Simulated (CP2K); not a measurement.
# SiH4S2O (SMILES O[SiH](S)S): MNDOD, part 2 of 2

CP2K 2026.2. Earlier steps stand in the parts before.

## 3. The distorted shape at the same level

gas.inp reads:

```
&GLOBAL
    PROJECT_NAME gas
    RUN_TYPE ENERGY
    PRINT_LEVEL MEDIUM
&END GLOBAL

&FORCE_EVAL
    METHOD Quickstep
    &DFT
        CHARGE 0
        MULTIPLICITY 1
        &QS
            METHOD MNDOD
            EPS_DEFAULT 1.0E-10
            &SE
                &COULOMB
                    CUTOFF [angstrom] 50
                    RC_RANGE [angstrom] 0
                &END COULOMB
                &EXCHANGE
                    CUTOFF [angstrom] 50
                    RC_RANGE [angstrom] 0
                &END EXCHANGE
            &END SE
        &END QS
        &POISSON
            PERIODIC NONE
            POISSON_SOLVER ANALYTIC
        &END POISSON
        &SCF
            SCF_GUESS ATOMIC
            EPS_SCF 1.0E-06
            MAX_SCF 150
            ADDED_MOS 8
            &DIAGONALIZATION
                ALGORITHM STANDARD
            &END DIAGONALIZATION
            &MIXING
                METHOD DIRECT_P_MIXING
                ALPHA 0.4
            &END MIXING
        &END SCF
        &PRINT
            &MOMENTS
                PERIODIC F
                REFERENCE COM
                MAX_MOMENT 1
            &END MOMENTS
            &MO ON
                ENERGIES T
                OCCUPATION_NUMBERS T
                NDIGITS 6
                &EACH
                    QS_SCF 0
                &END EACH
                ADD_LAST NUMERIC
            &END MO
            &HIRSHFELD OFF
            &END HIRSHFELD
        &END PRINT
    &END DFT
    &SUBSYS
        &CELL
            ABC [angstrom] 12.2 11.6 11
            PERIODIC NONE
        &END CELL
        &COORD
            UNIT bohr
            O     -3.3384053     3.9170583     0.0212632
            Si    -1.8771935     1.8293834     1.6687642
            S      3.0417032    -0.5939787    -1.8525174
            S     -4.4960704    -1.1065518     2.7256880
            H     -4.1441845     3.5691786    -1.5547873
            H     -0.9780996     3.2099795     3.8435933
            H      3.5308399    -2.5800620    -0.4106186
            H     -2.8061639    -2.7924143     3.4815596
        &END COORD
        &TOPOLOGY
            &CENTER_COORDINATES
            &END CENTER_COORDINATES
        &END TOPOLOGY
    &END SUBSYS
&END FORCE_EVAL
```

Command:

```console
$ OMP_NUM_THREADS=1 cp2k.psmp -i gas.inp -o gas.out
```

The program printed:

```text
CP2K| version string:                                       CP2K version 2026.2
 CP2K| Input file name                                                   gas.inp

 GLOBAL| Basis set file name                                           BASIS_SET
 GLOBAL| Potential file name                                           POTENTIAL
 GLOBAL| Coordinate file name                                      __STD_INPUT__
 GLOBAL| Method name                                                        CP2K
 GLOBAL| Project name                                                        gas
 GLOBAL| Run type                                                         ENERGY
 GLOBAL| FFT library                                                       FFTW3
 GLOBAL| Diagonalization library                                       ScaLAPACK
 GLOBAL| Global print level                                               MEDIUM
 GLOBAL| Total number of message passing processes                             1
 GLOBAL| Number of threads for this process                                    1
 GLOBAL| CPU model name                                                  UNKNOWN

 CELL| Volume [angstrom^3]:                                          1556.720000
 CELL| Vector a [angstrom]:      12.200     0.000     0.000   |a| =    12.200000
 CELL| Vector b [angstrom]:       0.000    11.600     0.000   |b| =    11.600000
 CELL| Vector c [angstrom]:       0.000     0.000    11.000   |c| =    11.000000
 CELL| Angle (b,c), alpha [degree]:                                    90.000000
 CELL| Angle (a,c), beta  [degree]:                                    90.000000
 CELL| Angle (a,b), gamma [degree]:                                    90.000000
 CELL| Numerically orthorhombic:                                             YES
 CELL| Periodicity                                                          NONE

 GENERATE|  Preliminary Number of Bonds generated:                             0
 GENERATE|  Achieved consistency in connectivity generation.

                                   2008 - 2015

 SEMIEMPIRICAL|                             Coulomb Integral cutoff/taper values
 SEMIEMPIRICAL| Cutoff [a.u.]                                             94.486
 SEMIEMPIRICAL| Taper  [a.u.]                                             94.486
 SEMIEMPIRICAL| Range  [a.u.]                                              0.000

 SEMIEMPIRICAL|                            Exchange Integral cutoff/taper values
 SEMIEMPIRICAL| Cutoff [a.u.]                                             94.486
 SEMIEMPIRICAL| Taper  [a.u.]                                             94.486
 SEMIEMPIRICAL| Range  [a.u.]                                              0.000

 ATOMIC KIND INFORMATION

  1. Atomic kind: O                                     Number of atoms:       1

     Orbital Basis Set                                             Oxygen_STO-6G

       Number of orbital shell sets:                                           2
       Number of orbital shells:                                               2
       Number of primitive Cartesian functions:                               12
       Number of Cartesian basis functions:                                    4
       Number of spherical basis functions:                                    4
       Norm type:                                                              2

     AE Potential information for                                         Oxygen
       Gaussian exponent of the core charge distribution:               3.753049
       Electronic configuration (s p d ...):                       2   4   0   0

  2. Atomic kind: Si                                    Number of atoms:       1

     Orbital Basis Set                                            Silicon_STO-6G

       Number of orbital shell sets:                                           3
       Number of orbital shells:                                               3
       Number of primitive Cartesian functions:                               18
       Number of Cartesian basis functions:                                   10
       Number of spherical basis functions:                                    9
       Norm type:                                                              2

     AE Potential information for                                        Silicon
       Gaussian exponent of the core charge distribution:               1.623245
       Electronic configuration (s p d ...):                       2   2   0   0

  3. Atomic kind: S                                     Number of atoms:       2

     Orbital Basis Set                                             Sulfur_STO-6G

       Number of orbital shell sets:                                           3
       Number of orbital shells:                                               3
       Number of primitive Cartesian functions:                               18
       Number of Cartesian basis functions:                                   10
       Number of spherical basis functions:                                    9
       Norm type:                                                              2

     AE Potential information for                                         Sulfur
       Gaussian exponent of the core charge distribution:               1.922338
       Electronic configuration (s p d ...):                       2   4   0   0

  4. Atomic kind: H                                     Number of atoms:       4

     Orbital Basis Set                                           Hydrogen_STO-6G

       Number of orbital shell sets:                                           1
       Number of orbital shells:                                               1
       Number of primitive Cartesian functions:                                6
       Number of Cartesian basis functions:                                    1
       Number of spherical basis functions:                                    1
       Norm type:                                                              2

     AE Potential information for                                       Hydrogen
       Gaussian exponent of the core charge distribution:              12.500000
       Electronic configuration (s p d ...):                       1   0   0   0

 MOLECULE KIND INFORMATION

 All atoms are their own molecule, skipping detailed information

 TOTAL NUMBERS AND MAXIMUM NUMBERS

  Total number of            - Atomic kinds:                                   4
                             - Atoms:                                          8
                             - Shell sets:                                    15
                             - Shells:                                        15
                             - Primitive Cartesian functions:                 90
                             - Cartesian basis functions:                     38
                             - Spherical basis functions:                     35

  Maximum angular momentum of the orbital basis functions:                     2

 MODULE QUICKSTEP: ATOMIC COORDINATES IN ANGSTROM

   Atom Kind Element         X             Y             Z       Z(eff)     Mass
      1    1 O     8      4.588781      7.575250      4.984436   6.0000  15.9994
      2    2 Si   14      5.362021      6.470500      5.856256   4.0000  28.0855
      3    3 S    16      7.964989      5.188112      3.992874   6.0000  32.0650
      4    3 S    16      3.976171      4.916870      6.415556   6.0000  32.0650
      5    4 H     1      4.162381      7.391160      4.150426   1.0000   1.0079
      6    4 H     1      5.837801      7.201080      7.007126   1.0000   1.0079
      7    4 H     1      8.223829      4.137122      4.755894   1.0000   1.0079
      8    4 H     1      4.870431      4.024750      6.815546   1.0000   1.0079

 SCF PARAMETERS         Density guess:                                    ATOMIC
                        --------------------------------------------------------
                        max_scf:                                             150
                        max_scf_history:                                       0
                        max_diis:                                              4
                        --------------------------------------------------------
                        eps_scf:                                        1.00E-06
                        eps_scf_history:                                0.00E+00
                        eps_diis:                                       1.00E-01
                        eps_eigval:                                     1.00E-05
                        --------------------------------------------------------
                        level_shift [a.u.]:                             0.000000
                        added MOs                                         8    0
                        --------------------------------------------------------
                        Mixing method:                           DIRECT_P_MIXING
                        --------------------------------------------------------
                        No outer SCF

 PW_GRID| Information for grid number                                          1
 PW_GRID| Cutoff [a.u.]                                                      1.0
 PW_GRID| spherical cutoff:                                                   NO
 PW_GRID|   Bounds   1             -6       5                Points:          12
 PW_GRID|   Bounds   2             -4       4                Points:           9
 PW_GRID|   Bounds   3             -4       4                Points:           9
 PW_GRID| Volume element (a.u.^3)   10.81         Volume (a.u.^3)     10505.2674
 PW_GRID| Grid span                                                    FULLSPACE

 POISSON| Solver                                                        ANALYTIC
 POISSON| Periodicity                                                       NONE

 Extrapolation method: initial_guess

 Number of electrons:                                                         26
 Number of occupied orbitals:                                                 13
 Number of molecular orbitals:                                                21

 Number of orbital functions:                                                 35
 Number of independent orbital functions:                                     35

 SCF WAVEFUNCTION OPTIMIZATION

  Step     Update method      Time    Convergence         Total energy    Change
  ------------------------------------------------------------------------------
     1 P_Mix/Diag. 0.40E+00    0.0     0.72833505       -26.2096294337 -2.62E+01
     2 P_Mix/Diag. 0.40E+00    0.0     0.44562400       -27.7617326260 -1.55E+00
     3 P_Mix/Diag. 0.40E+00    0.0     0.26921723       -28.8835485093 -1.12E+00
     4 P_Mix/Diag. 0.40E+00    0.0     0.16560349       -29.6330503913 -7.50E-01
     5 P_Mix/Diag. 0.40E+00    0.0     0.10321928       -30.1141393813 -4.81E-01
     6 P_Mix/Diag. 0.40E+00    0.0     0.07052642       -30.4161621366 -3.02E-01
     7 DIIS/Diag.  0.68E-02    0.0     0.12555284       -30.6033212968 -1.87E-01
     8 P_Mix/Diag. 0.40E+00    0.0     0.00403333       -30.8985423746 -2.95E-01
     9 DIIS/Diag.  0.39E-03    0.0     0.00425800       -30.8985555488 -1.32E-05
    10 DIIS/Diag.  0.62E-03    0.0     0.00168445       -30.8985943105 -3.88E-05
    11 DIIS/Diag.  0.91E-03    0.0     0.00128409       -30.8985835842  1.07E-05
    12 DIIS/Diag.  0.83E-03    0.0     0.00134408       -30.8985890042 -5.42E-06
    13 DIIS/Diag.  0.11E-02    0.0     0.00580292       -30.8985795144  9.49E-06
    14 DIIS/Diag.  0.36E-04    0.0     0.00009485       -30.8986033146 -2.38E-05
    15 DIIS/Diag.  0.10E-04    0.0     0.00004562       -30.8986033238 -9.21E-09
    16 DIIS/Diag.  0.30E-05    0.0     0.00002290       -30.8986033253 -1.50E-09
    17 DIIS/Diag.  0.25E-05    0.0     0.00004102       -30.8986033256 -2.96E-10
    18 DIIS/Diag.  0.15E-05    0.0     0.00003962       -30.8986033260 -3.79E-10
    19 DIIS/Diag.  0.66E-06    0.0     0.00001906       -30.8986033262 -1.95E-10
    20 DIIS/Diag.  0.26E-06    0.0     0.00000829       -30.8986033262 -3.83E-11
    21 DIIS/Diag.  0.14E-06    0.0     0.00000178       -30.8986033262 -5.93E-12
    22 DIIS/Diag.  0.10E-06    0.0     0.00000130       -30.8986033262 -2.03E-13
    23 DIIS/Diag.  0.67E-07    0.0     0.00000336       -30.8986033262 -1.95E-13
    24 DIIS/Diag.  0.66E-07    0.0     0.00000168       -30.8986033262  3.41E-13
    25 DIIS/Diag.  0.48E-07    0.0     0.00000029       -30.8986033262 -3.41E-13

  *** SCF run converged in    25 steps ***

  Core-core repulsion energy [eV]:                           1301.29537885861487
  Core Hamiltonian energy [eV]:                             -1382.58118045132278
  Two-electron integral energy [eV]:                        -1519.01590829723045
  Electronic energy [eV]:                                   -2142.08913459993801

  Total energy [eV]:                                         -840.79375574132325

  Atomic reference energy [eV]:                               840.74197357289131
  Heat of formation [kcal/mol]:                                -1.19412526657379

 MO| EIGENVALUES AND OCCUPATION NUMBERS
 MO|
 MO|  Index      Eigenvalue [a.u.]        Eigenvalue [eV]             Occupation
 MO|      1              -1.573798             -42.825214               2.000000
 MO|      2              -0.819453             -22.298460               2.000000
 MO|      3              -0.784271             -21.341108               2.000000
 MO|      4              -0.671479             -18.271870               2.000000
 MO|      5              -0.644607             -17.540645               2.000000
 MO|      6              -0.583596             -15.880450               2.000000
 MO|      7              -0.576750             -15.694155               2.000000
 MO|      8              -0.523579             -14.247313               2.000000
 MO|      9              -0.437550             -11.906328               2.000000
 MO|     10              -0.406219             -11.053773               2.000000
 MO|     11              -0.403169             -10.970783               2.000000
 MO|     12              -0.303650              -8.262724               2.000000
 MO|     13              -0.302671              -8.236096               2.000000
 MO|     14              -0.100779              -2.742332               0.000000
 MO|     15               0.026858               0.730850               0.000000
 MO|     16               0.043415               1.181382               0.000000
 MO|     17               0.059416               1.616778               0.000000
 MO|     18               0.072966               1.985509               0.000000
 MO|     19               0.130919               3.562488               0.000000
 MO|     20               0.173497               4.721094               0.000000
 MO|     21               0.422852              11.506390               0.000000
 MO| Sum:                                                              26.000000
 MO| E(Fermi):           -0.302671 a.u.         -8.236096 eV
 MO| Band gap:            0.201892 a.u.          5.493765 eV

 POPULATION ANALYSIS

  # Atom   Element   Kind        Atomic population                    Net charge
       1      O         1                 6.360856                     -0.360856
       2      Si        2                 3.302300                      0.697700
       3      S         3                 6.368985                     -0.368985
       4      S         3                 6.102980                     -0.102980
       5      H         4                 0.722093                      0.277907
       6      H         4                 1.183746                     -0.183746
       7      H         4                 1.001961                     -0.001961
       8      H         4                 0.957079                      0.042921
 # Total charge                          26.000000                      0.000000

 SE_DIPOLE| Dipole type                                             non-periodic
 SE_DIPOLE| Moment [a.u.]           1.46308193      -0.04788871      -0.72720842
 SE_DIPOLE| Moment [Debye]          3.71878297      -0.12172095      -1.84837926
 SE_DIPOLE| Derivative [a.u.]       0.00000000       0.00000000       0.00000000

 ENERGY| Total FORCE_EVAL ( QS ) energy [hartree]            -30.898603326223075

 MEMORY| Estimated peak process memory [MiB]                                 138

 -------------------------------------------------------------------------------
 ----                             MULTIGRID INFO                            ----
 -------------------------------------------------------------------------------
 total grid count     :          2970              cutoff [a.u.]            1.00

 -------------------------------------------------------------------------------
 -                                                                             -
 -                                T I M I N G                                  -
 -                                                                             -
 -------------------------------------------------------------------------------
 SUBROUTINE                       CALLS  ASD         SELF TIME        TOTAL TIME
                                MAXIMUM       AVERAGE  MAXIMUM  AVERAGE  MAXIMUM
 CP2K                                 1  1.0    0.003    0.003    0.050    0.050
 qs_energies                          1  2.0    0.000    0.000    0.043    0.043
 scf_env_do_scf                       1  3.0    0.000    0.000    0.041    0.041
 scf_env_do_scf_inner_loop           25  4.0    0.001    0.001    0.041    0.041
 qs_scf_new_mos                      25  5.0    0.000    0.000    0.028    0.028
 calculate_dm_sparse                 25  6.0    0.000    0.000    0.015    0.015
 cp_dbcsr_plus_fm_fm_t               25  7.0    0.000    0.000    0.015    0.015
 dbcsr_multiply_generic              25  8.0    0.001    0.001    0.011    0.011
 qs_ks_update_qs_env                 25  5.0    0.000    0.000    0.011    0.011
 rebuild_ks_matrix                   25  6.0    0.000    0.000    0.010    0.010
 build_se_fock_matrix                25  7.0    0.000    0.000    0.010    0.010
 build_fock_matrix_coulomb           25  8.0    0.002    0.002    0.007    0.007
 make_m2s                            50  9.0    0.000    0.000    0.006    0.006
 eigensolver_simple                  25  6.0    0.001    0.001    0.005    0.005
 cp_fm_syevd                         25  7.0    0.005    0.005    0.005    0.005
 -------------------------------------------------------------------------------

 -------------------------------------------------------------------------------
```

Run time: 0.28 s. Hardware: 1 thread of Arm Neoverse V1, shared host.

## 4. Summary of results

What follows sums up all 2 parts.

At MNDOD:

| quantity | value |
| --- | --- |
| first shape: total energy | -31.04993 Eh |
| first shape: dipole moment | 1.38 D |
| first shape: HOMO energy | -9.90 eV |
| first shape: LUMO energy | 0.21 eV |
| first shape: HOMO–LUMO gap | 10.11 eV |
| first shape: heat of formation | -96.2 kcal/mol |
| distorted shape: total energy | -30.89860 Eh |
| distorted shape: dipole moment | 4.15 D |
| distorted shape: HOMO energy | -8.24 eV |
| distorted shape: LUMO energy | -2.74 eV |
| distorted shape: HOMO–LUMO gap | 5.49 eV |
| distorted shape: heat of formation | -1.2 kcal/mol |
| energy change with the Si2–S3 bond stretched from 2.155 to 3.449 Å | 4.118 eV |

In words: One bond (distorted shape) is far stretched, which a spin-restricted single reference describes badly. With the Si2–S3 bond stretched from 2.155 to 3.449 Å the energy rises by 4.12 eV (397 kJ/mol). The first shape isn't relaxed at this level, so the change isn't measured from a minimum. A restricted reference can't describe the breaking bond well at this length.
